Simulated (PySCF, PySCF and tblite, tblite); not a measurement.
# C6H6F2O: conformers and averaged spectra

Aim: find the conformers of C6H6F2O (`C#CC(F)(F)CC(C)=O`), weigh them, and average their properties.

Programs: PySCF 2.14.0 with density-fitted response routines of our own, and tblite 0.8.0. All values are computed, except where a source is named. Atoms count from 0 throughout.

## (1) The molecule as given

15 atoms, charge 0, multiplicity 1; geometry from: MMFF94s geometry.

Bonds of the start (Å): C0–C1 1.20, C0–H9 1.08, C1–C2 1.46, C2–C5 1.49, C2–F3 1.38, C2–F4 1.36, C5–C6 1.51, C5–H10 1.10, C5–H11 1.09, C6–C7 1.51, C6–O8 1.24, C7–H12 1.09, C7–H13 1.10, C7–H14 1.10.

## (2) GFN2-xTB relaxation, conformer 1

The job: settings as JSON, then the geometry in Å.

```
{"job": {"xc": "GFN2-xTB", "basis": "xTB", "kind": "relax"}, "charge": 0, "multiplicity": 1}
C     -2.551100     0.238500     1.325500
C     -1.856000     0.299800     0.347500
C     -0.975200     0.357000    -0.818000
F     -1.763400     0.249200    -1.940400
F     -0.423600     1.593700    -0.887400
C      0.084800    -0.695100    -0.880000
C      1.012000    -0.608300     0.306700
C      1.908000     0.601700     0.443900
O      1.040100    -1.511500     1.155800
H     -3.191700     0.190600     2.191100
H     -0.355000    -1.699000    -0.915200
H      0.688300    -0.587900    -1.784300
H      2.727700     0.367300     1.122200
H      2.320600     0.859800    -0.539300
H      1.330200     1.444100     0.850000
```

Run with:

```bash
$ OMP_NUM_THREADS=1 python ens_run.py task.json out
```

This one command runs the whole study; its stages follow in the order run.

Log:

```text
step      E/eV     max force
  0    -798.57888    2.984
  1    -798.62643    3.484
  2    -798.69611    0.438
  3    -798.70296    0.387
  4    -798.70639    1.299
  5    -798.71760    0.305
  6    -798.72021    0.212
  7    -798.72236    0.084
  8    -798.72297    0.079
  9    -798.72422    0.100
 10    -798.72489    0.087
 11    -798.72541    0.054
 12    -798.72580    0.053
 13    -798.72619    0.065
 14    -798.72647    0.042
 15    -798.72664    0.035
 16    -798.72664    0.035
 17    -798.72671    0.031
 18    -798.72683    0.159
 19    -798.72694    0.096
 20    -798.72702    0.053
 21    -798.72709    0.019
 22    -798.72726    0.059
 23    -798.72745    0.061
 24    -798.72760    0.045
 25    -798.72776    0.035
 26    -798.72794    0.055
 27    -798.72814    0.063
 28    -798.72835    0.047
 29    -798.72854    0.039
 30    -798.72875    0.040
 31    -798.72902    0.065
 32    -798.72939    0.086
 33    -798.72983    0.079
 34    -798.73020    0.046
 35    -798.73044    0.037
 36    -798.73062    0.041
 37    -798.73082    0.054
 38    -798.73108    0.061
 39    -798.73138    0.058
 40    -798.73167    0.047
 41    -798.73193    0.043
 42    -798.73213    0.033
 43    -798.73233    0.039
 44    -798.73255    0.040
 45    -798.73279    0.038
 46    -798.73300    0.035
 47    -798.73314    0.027
 48    -798.73323    0.023
 49    -798.73331    0.021
 50    -798.73341    0.026
 51    -798.73352    0.033
 52    -798.73362    0.036
 53    -798.73372    0.030
 54    -798.73382    0.024
 55    -798.73393    0.026
 56    -798.73407    0.040
 57    -798.73424    0.037
 58    -798.73444    0.032
 59    -798.73461    0.035
 60    -798.73475    0.029
 61    -798.73490    0.034
 62    -798.73506    0.031
 63    -798.73526    0.034
 64    -798.73544    0.043
 65    -798.73560    0.036
 66    -798.73577    0.034
 67    -798.73603    0.046
 68    -798.73647    0.055
 69    -798.73712    0.078
 70    -798.73761    0.066
 71    -798.73788    0.090
 72    -798.73849    0.066
 73    -798.73894    0.040
 74    -798.73947    0.031
 75    -798.73984    0.033
 76    -798.74000    0.034
 77    -798.74020    0.034
 78    -798.74038    0.035
 79    -798.74052    0.024
 80    -798.74061    0.021
 81    -798.74068    0.032
 82    -798.74075    0.026
 83    -798.74089    0.019
 84    -798.74104    0.031
 85    -798.74122    0.106
 86    -798.74141    0.048
 87    -798.74160    0.057
 88    -798.74175    0.023
 89    -798.74181    0.022
 90    -798.74189    0.020
 91    -798.74196    0.022
 92    -798.74204    0.021
 93    -798.74212    0.022
 94    -798.74218    0.018
 95    -798.74224    0.021
 96    -798.74232    0.025
 97    -798.74244    0.029
 98    -798.74262    0.033
 99    -798.74279    0.028
100    -798.74298    0.036
101    -798.74320    0.039
102    -798.74339    0.054
103    -798.74360    0.047
104    -798.74377    0.031
105    -798.74399    0.027
106    -798.74409    0.027
107    -798.74425    0.020
108    -798.74432    0.019
109    -798.74438    0.021
110    -798.74445    0.025
111    -798.74454    0.023
112    -798.74464    0.030
113    -798.74473    0.032
114    -798.74485    0.030
115    -798.74503    0.036
116    -798.74530    0.040
117    -798.74564    0.051
118    -798.74607    0.052
119    -798.74661    0.063
120    -798.74738    0.076
121    -798.74799    0.201
122    -798.74943    0.075
123    -798.75095    0.141
124    -798.75195    0.101
125    -798.75263    0.100
126    -798.75318    0.101
127    -798.75309    0.153
128    -798.75340    0.047
129    -798.75342    0.052
130    -798.75347    0.016
131    -798.75351    0.012
132    -798.75353    0.014
133    -798.75355    0.012
134    -798.75356    0.008
135    -798.75357    0.005
136    -798.75357    0.004
137    -798.75358    0.004
138    -798.75358    0.005
139    -798.75358    0.004
```

Hardware: 1 thread of Arm Neoverse V2, shared host.

Relaxing gained 0.175 eV and moved the atoms by 0.41 Å on average (rms).

**GFN2-xTB relaxation, conformer 2**

The job: settings as JSON, then the geometry in Å.

```
{"job": {"xc": "GFN2-xTB", "basis": "xTB", "kind": "relax"}, "charge": 0, "multiplicity": 1}
C      3.372300    -0.896600    -0.333200
C      2.187300    -0.792300    -0.091800
C      0.771700    -0.686100     0.229400
F      0.117400    -1.703200    -0.391400
F      0.590200    -0.848200     1.567600
C      0.172400     0.630500    -0.230000
C     -1.227100     0.807500     0.284600
C     -2.241900    -0.258100    -0.006700
O     -1.542500     1.821700     0.903100
H      4.399400    -0.988100    -0.543900
H      0.771600     1.466700     0.152500
H      0.148000     0.701800    -1.318400
H     -2.188800    -0.551200    -1.052800
H     -2.079400    -1.128600     0.632400
H     -3.255000     0.139200     0.176800
```

Log:

```text
step      E/eV     max force
  0    -798.58960    2.530
  1    -798.52176    5.708
  2    -798.65708    1.366
  3    -798.65115    2.054
  4    -798.67892    0.341
  5    -798.68304    0.236
  6    -798.68961    0.333
  7    -798.69193    0.157
  8    -798.69334    0.090
  9    -798.69459    0.137
 10    -798.69585    0.164
 11    -798.69684    0.106
 12    -798.69755    0.067
 13    -798.69808    0.083
 14    -798.69848    0.077
 15    -798.69872    0.043
 16    -798.69890    0.037
 17    -798.69890    0.037
 18    -798.69900    0.031
 19    -798.69926    0.056
 20    -798.69933    0.090
 21    -798.69946    0.107
 22    -798.69969    0.083
 23    -798.70008    0.030
 24    -798.70016    0.029
 25    -798.70061    0.047
 26    -798.70081    0.041
 27    -798.70102    0.031
 28    -798.70120    0.042
 29    -798.70150    0.059
 30    -798.70183    0.054
 31    -798.70213    0.045
 32    -798.70233    0.032
 33    -798.70248    0.036
 34    -798.70262    0.033
 35    -798.70275    0.031
 36    -798.70287    0.028
 37    -798.70300    0.031
 38    -798.70312    0.030
 39    -798.70323    0.026
 40    -798.70331    0.027
 41    -798.70338    0.022
 42    -798.70346    0.027
 43    -798.70356    0.030
 44    -798.70368    0.039
 45    -798.70379    0.040
 46    -798.70389    0.027
 47    -798.70395    0.017
 48    -798.70400    0.015
 49    -798.70403    0.020
 50    -798.70407    0.023
 51    -798.70414    0.023
 52    -798.70422    0.023
 53    -798.70432    0.025
 54    -798.70443    0.029
 55    -798.70456    0.032
 56    -798.70471    0.034
 57    -798.70482    0.030
 58    -798.70491    0.026
 59    -798.70498    0.022
 60    -798.70506    0.024
 61    -798.70516    0.029
 62    -798.70526    0.028
 63    -798.70536    0.024
 64    -798.70549    0.027
 65    -798.70568    0.039
 66    -798.70589    0.041
 67    -798.70610    0.031
 68    -798.70625    0.031
 69    -798.70636    0.026
 70    -798.70646    0.023
 71    -798.70653    0.020
 72    -798.70658    0.015
 73    -798.70662    0.013
 74    -798.70664    0.015
 75    -798.70666    0.011
 76    -798.70667    0.008
 77    -798.70668    0.009
 78    -798.70669    0.009
 79    -798.70670    0.007
 80    -798.70671    0.007
 81    -798.70671    0.007
 82    -798.70672    0.008
 83    -798.70673    0.014
 84    -798.70674    0.021
 85    -798.70675    0.021
 86    -798.70675    0.006
 87    -798.70676    0.007
 88    -798.70676    0.012
 89    -798.70677    0.010
 90    -798.70677    0.005
 91    -798.70677    0.006
 92    -798.70678    0.011
 93    -798.70678    0.013
 94    -798.70679    0.007
 95    -798.70679    0.005
 96    -798.70679    0.009
 97    -798.70680    0.016
 98    -798.70681    0.021
 99    -798.70682    0.017
100    -798.70683    0.008
101    -798.70684    0.009
102    -798.70685    0.015
103    -798.70686    0.017
104    -798.70686    0.011
105    -798.70687    0.005
106    -798.70687    0.005
107    -798.70687    0.007
108    -798.70688    0.005
109    -798.70688    0.002
```

Hardware: 1 thread of Arm Neoverse V2, shared host.

Gain 0.117 eV; displacement 0.14 Å root mean square.

GFN2-xTB relaxation, conformer 3:

The job: settings as JSON, then the geometry in Å.

```
{"job": {"xc": "GFN2-xTB", "basis": "xTB", "kind": "relax"}, "charge": 0, "multiplicity": 1}
C     -2.307000     1.323200    -0.118200
C     -1.699300     0.307600    -0.237800
C     -0.938900    -0.956100    -0.364300
F     -1.819800    -1.967000    -0.154400
F     -0.533200    -1.083600    -1.644000
C      0.207500    -1.096400     0.582800
C      1.451300    -0.377300     0.104000
C      1.400800     1.113100    -0.105400
O      2.510100    -0.999800    -0.059200
H     -2.881700     2.226700    -0.023300
H     -0.037500    -0.754000     1.594500
H      0.463300    -2.162600     0.674600
H      0.896000     1.591600     0.747900
H      2.416800     1.502600    -0.181000
H      0.867100     1.340000    -1.039100
```

Log:

```text
step      E/eV     max force
  0    -798.52148    2.899
  1    -798.52156    3.648
  2    -798.63461    1.647
  3    -798.62396    1.642
  4    -798.65063    0.207
  5    -798.65320    0.142
  6    -798.65891    0.199
  7    -798.66042    0.113
  8    -798.66158    0.105
  9    -798.66251    0.086
 10    -798.66360    0.110
 11    -798.66452    0.097
 12    -798.66526    0.065
 13    -798.66581    0.073
 14    -798.66625    0.075
 15    -798.66660    0.052
 16    -798.66690    0.045
 17    -798.66719    0.049
 18    -798.66750    0.059
 19    -798.66778    0.048
 20    -798.66804    0.046
 21    -798.66828    0.051
 22    -798.66852    0.048
 23    -798.66873    0.038
 24    -798.66873    0.038
 25    -798.66881    0.062
 26    -798.66895    0.060
 27    -798.66902    0.077
 28    -798.66913    0.038
 29    -798.66928    0.029
 30    -798.66938    0.033
 31    -798.66958    0.043
 32    -798.66977    0.048
 33    -798.66996    0.043
 34    -798.67015    0.041
 35    -798.67036    0.044
 36    -798.67060    0.049
 37    -798.67083    0.039
 38    -798.67104    0.038
 39    -798.67124    0.039
 40    -798.67146    0.034
 41    -798.67170    0.036
 42    -798.67196    0.045
 43    -798.67223    0.048
 44    -798.67253    0.045
 45    -798.67284    0.041
 46    -798.67317    0.058
 47    -798.67353    0.076
 48    -798.67386    0.066
 49    -798.67408    0.031
 50    -798.67418    0.023
 51    -798.67424    0.022
 52    -798.67430    0.023
 53    -798.67436    0.017
 54    -798.67439    0.013
 55    -798.67442    0.013
 56    -798.67445    0.016
 57    -798.67449    0.017
 58    -798.67453    0.019
 59    -798.67458    0.021
 60    -798.67464    0.024
 61    -798.67472    0.027
 62    -798.67480    0.024
 63    -798.67488    0.021
 64    -798.67494    0.018
 65    -798.67498    0.017
 66    -798.67503    0.019
 67    -798.67510    0.020
 68    -798.67516    0.022
 69    -798.67523    0.024
 70    -798.67529    0.022
 71    -798.67534    0.017
 72    -798.67538    0.018
 73    -798.67542    0.021
 74    -798.67549    0.036
 75    -798.67561    0.045
 76    -798.67577    0.042
 77    -798.67593    0.034
 78    -798.67604    0.026
 79    -798.67614    0.040
 80    -798.67621    0.048
 81    -798.67630    0.022
 82    -798.67641    0.021
 83    -798.67646    0.020
 84    -798.67653    0.018
 85    -798.67659    0.020
 86    -798.67666    0.022
 87    -798.67671    0.023
 88    -798.67676    0.042
 89    -798.67680    0.062
 90    -798.67687    0.023
 91    -798.67703    0.045
 92    -798.67710    0.038
 93    -798.67718    0.018
 94    -798.67726    0.038
 95    -798.67732    0.033
 96    -798.67737    0.022
 97    -798.67739    0.012
 98    -798.67741    0.009
 99    -798.67742    0.016
100    -798.67744    0.014
101    -798.67745    0.008
102    -798.67746    0.008
103    -798.67748    0.012
104    -798.67749    0.016
105    -798.67752    0.016
106    -798.67755    0.016
107    -798.67758    0.015
108    -798.67759    0.015
109    -798.67760    0.013
110    -798.67762    0.010
111    -798.67764    0.011
112    -798.67766    0.012
113    -798.67767    0.011
114    -798.67768    0.007
115    -798.67768    0.007
116    -798.67769    0.006
117    -798.67769    0.007
118    -798.67769    0.006
119    -798.67770    0.004
120    -798.67770    0.003
```

Relaxing gained 0.156 eV and moved the atoms by 0.20 Å on average (rms).

## (3) GFN2-xTB relaxation, conformer 4

The job: settings as JSON, then the geometry in Å.

```
{"job": {"xc": "GFN2-xTB", "basis": "xTB", "kind": "relax"}, "charge": 0, "multiplicity": 1}
C     -2.240800     1.331700    -0.206800
C     -1.767500     0.320300     0.196400
C     -1.169500    -0.933700     0.719200
F     -1.352200    -0.985200     2.049200
F     -1.900200    -1.967100     0.205300
C      0.262900    -1.142700     0.342500
C      1.133200    -0.014200     0.843100
C      1.728000     0.916400    -0.178800
O      1.374300     0.129100     2.045500
H     -2.698200     2.235300    -0.556000
H      0.640800    -2.076800     0.778300
H      0.379800    -1.240200    -0.739000
H      0.921900     1.354600    -0.778000
H      2.271900     1.715700     0.314600
H      2.411200     0.364900    -0.818000
```

Log:

```text
step      E/eV     max force
  0    -798.51904    2.832
  1    -798.48886    4.295
  2    -798.62292    1.309
  3    -798.61620    1.587
  4    -798.63886    0.229
  5    -798.64231    0.173
  6    -798.64757    0.194
  7    -798.64887    0.127
  8    -798.64966    0.056
  9    -798.65012    0.060
 10    -798.65046    0.064
 11    -798.65069    0.051
 12    -798.65091    0.052
 13    -798.65117    0.071
 14    -798.65148    0.066
 15    -798.65182    0.048
 16    -798.65217    0.044
 17    -798.65249    0.058
 18    -798.65276    0.050
 19    -798.65297    0.033
 20    -798.65297    0.033
 21    -798.65305    0.047
 22    -798.65317    0.093
 23    -798.65323    0.061
 24    -798.65331    0.041
 25    -798.65340    0.028
 26    -798.65352    0.039
 27    -798.65363    0.039
 28    -798.65376    0.031
 29    -798.65389    0.029
 30    -798.65403    0.037
 31    -798.65420    0.044
 32    -798.65444    0.042
 33    -798.65474    0.039
 34    -798.65511    0.048
 35    -798.65549    0.056
 36    -798.65583    0.051
 37    -798.65613    0.041
 38    -798.65643    0.056
 39    -798.65675    0.062
 40    -798.65711    0.054
 41    -798.65747    0.053
 42    -798.65782    0.054
 43    -798.65816    0.054
 44    -798.65851    0.051
 45    -798.65885    0.049
 46    -798.65913    0.040
 47    -798.65933    0.042
 48    -798.65951    0.043
 49    -798.65970    0.041
 50    -798.65988    0.040
 51    -798.66001    0.029
 52    -798.66009    0.019
 53    -798.66014    0.017
 54    -798.66018    0.015
 55    -798.66021    0.011
 56    -798.66022    0.009
 57    -798.66024    0.011
 58    -798.66026    0.011
 59    -798.66028    0.014
 60    -798.66031    0.016
 61    -798.66033    0.016
 62    -798.66036    0.019
 63    -798.66043    0.022
 64    -798.66053    0.031
 65    -798.66064    0.027
 66    -798.66071    0.018
 67    -798.66073    0.013
 68    -798.66074    0.009
 69    -798.66075    0.007
 70    -798.66076    0.007
 71    -798.66077    0.009
 72    -798.66078    0.008
 73    -798.66078    0.006
 74    -798.66079    0.005
 75    -798.66079    0.007
 76    -798.66080    0.008
 77    -798.66081    0.008
 78    -798.66082    0.008
 79    -798.66083    0.008
 80    -798.66084    0.006
 81    -798.66085    0.005
 82    -798.66085    0.005
 83    -798.66086    0.005
 84    -798.66086    0.004
 85    -798.66086    0.007
 86    -798.66086    0.012
 87    -798.66087    0.006
 88    -798.66088    0.014
 89    -798.66088    0.019
 90    -798.66090    0.010
 91    -798.66091    0.014
 92    -798.66093    0.019
 93    -798.66095    0.015
 94    -798.66095    0.007
 95    -798.66096    0.009
 96    -798.66096    0.010
 97    -798.66097    0.007
 98    -798.66097    0.007
 99    -798.66098    0.007
100    -798.66098    0.009
101    -798.66098    0.006
102    -798.66099    0.005
103    -798.66099    0.007
104    -798.66099    0.013
105    -798.66100    0.014
106    -798.66100    0.009
107    -798.66101    0.003
```

Relaxing gained 0.142 eV and moved the atoms by 0.14 Å on average (rms).

## (4) Shieldings, conformer 1: PBE0/pcSseg-1

The job: settings as JSON, then the geometry in Å.

```
{"job": {"xc": "PBE0", "basis": "pcSseg-1", "kind": "nmr", "pop": true}, "charge": 0, "multiplicity": 1}
C     -2.617477    -0.012045     1.345789
C     -1.921095     0.169886     0.390666
C     -1.083471     0.405863    -0.775416
F     -1.821224     0.301349    -1.922415
F     -0.627353     1.697645    -0.780450
C      0.104295    -0.561075    -0.854709
C      0.941714    -0.463150     0.418891
C      2.084535     0.504304     0.337748
O      0.671790    -1.108272     1.396209
H     -3.214910    -0.188012     2.190635
H     -0.304033    -1.568938    -0.949341
H      0.687914    -0.305083    -1.739855
H      2.580994     0.582697     1.300956
H      2.797798     0.163613    -0.410853
H      1.716109     1.481170     0.030231
```

Log:

```text
coarse grid: 13496 points
cycle   1  E = -506.1828756609  dE =  1.421e+00  |g| = 1.081e+00  |ddm| = 3.592e+00
cycle   2  E = -505.6506396715  dE =  5.322e-01  |g| = 2.015e+00  |ddm| = 2.599e+00
cycle   3  E = -506.3851236440  dE = -7.345e-01  |g| = 2.982e-01  |ddm| = 1.978e+00
cycle   4  E = -506.4025530555  dE = -1.743e-02  |g| = 9.843e-02  |ddm| = 2.627e-01
cycle   5  E = -506.4039833501  dE = -1.430e-03  |g| = 4.807e-02  |ddm| = 8.019e-02
cycle   6  E = -506.4044752418  dE = -4.919e-04  |g| = 1.384e-02  |ddm| = 3.709e-02
cycle   7  E = -506.4045167269  dE = -4.149e-05  |g| = 4.136e-03  |ddm| = 1.102e-02
cycle   8  E = -506.4045197521  dE = -3.025e-06  |g| = 7.975e-04  |ddm| = 3.623e-03
final grid: 133896 points
cycle   9  E = -506.4833424368  dE = -3.497e-05  |g| = 1.280e-02  |ddm| = 4.433e-02
cycle  10  E = -506.4832642590  dE =  7.818e-05  |g| = 2.436e-02  |ddm| = 2.546e-02
cycle  11  E = -506.4833728915  dE = -1.086e-04  |g| = 2.448e-03  |ddm| = 1.776e-02
cycle  12  E = -506.4833740732  dE = -1.182e-06  |g| = 5.312e-04  |ddm| = 2.027e-03
cycle  13  E = -506.4833741083  dE = -3.511e-08  |g| = 3.031e-04  |ddm| = 5.701e-04
cycle  14  E = -506.4833741285  dE = -2.015e-08  |g| = 1.101e-04  |ddm| = 2.498e-04
cycle  15  E = -506.4833741308  dE = -2.335e-09  |g| = 1.620e-05  |ddm| = 7.150e-05
cycle  16  E = -506.4833741309  dE = -5.525e-11  |g| = 4.179e-06  |ddm| = 1.834e-05
converged SCF energy = -506.4833741309

GIAO shielding tensors (ppm)
atom      isotropic    diamagn.    paramagn.     s11        s22        s33       span
  0 C       97.450     258.176    -160.726     30.428     33.883    228.038    197.610
  1 C      108.756     263.338    -154.581     11.795     14.155    300.319    288.524
  2 C       68.416     237.202    -168.786     55.898     65.179     84.170     28.272
  3 F      263.765     469.820    -206.055    143.535    316.663    331.096    187.561
  4 F      273.793     475.469    -201.676    167.739    310.941    342.698    174.959
  5 C      129.726     254.093    -124.367    108.223    132.334    148.622     40.399
  6 C      -18.881     249.427    -268.308   -111.630    -47.162    102.149    213.779
  7 C      151.959     252.307    -100.348    128.778    135.406    191.693     62.915
  8 O     -378.591     401.292    -779.884  -1007.643   -452.192    324.061   1331.704
  9 H       29.328      34.145      -4.818     24.537     25.074     38.372     13.836
 10 H       29.082      30.433      -1.351     26.990     27.629     32.627      5.637
 11 H       28.343      32.112      -3.769     25.681     28.498     30.850      5.169
 12 H       29.681      28.836       0.845     26.424     27.505     35.113      8.689
 13 H       29.485      28.721       0.764     26.365     28.617     33.474      7.109
 14 H       28.841      30.383      -1.542     25.293     30.063     31.167      5.874
```

It took 21 s on 1 thread of Arm Neoverse V2, shared host; peak memory 0.82 GiB.

This run: HOMO -7.62 eV, LUMO -0.93 eV; dipole 1.05 D.

(Part 1 of 3 ends here.)
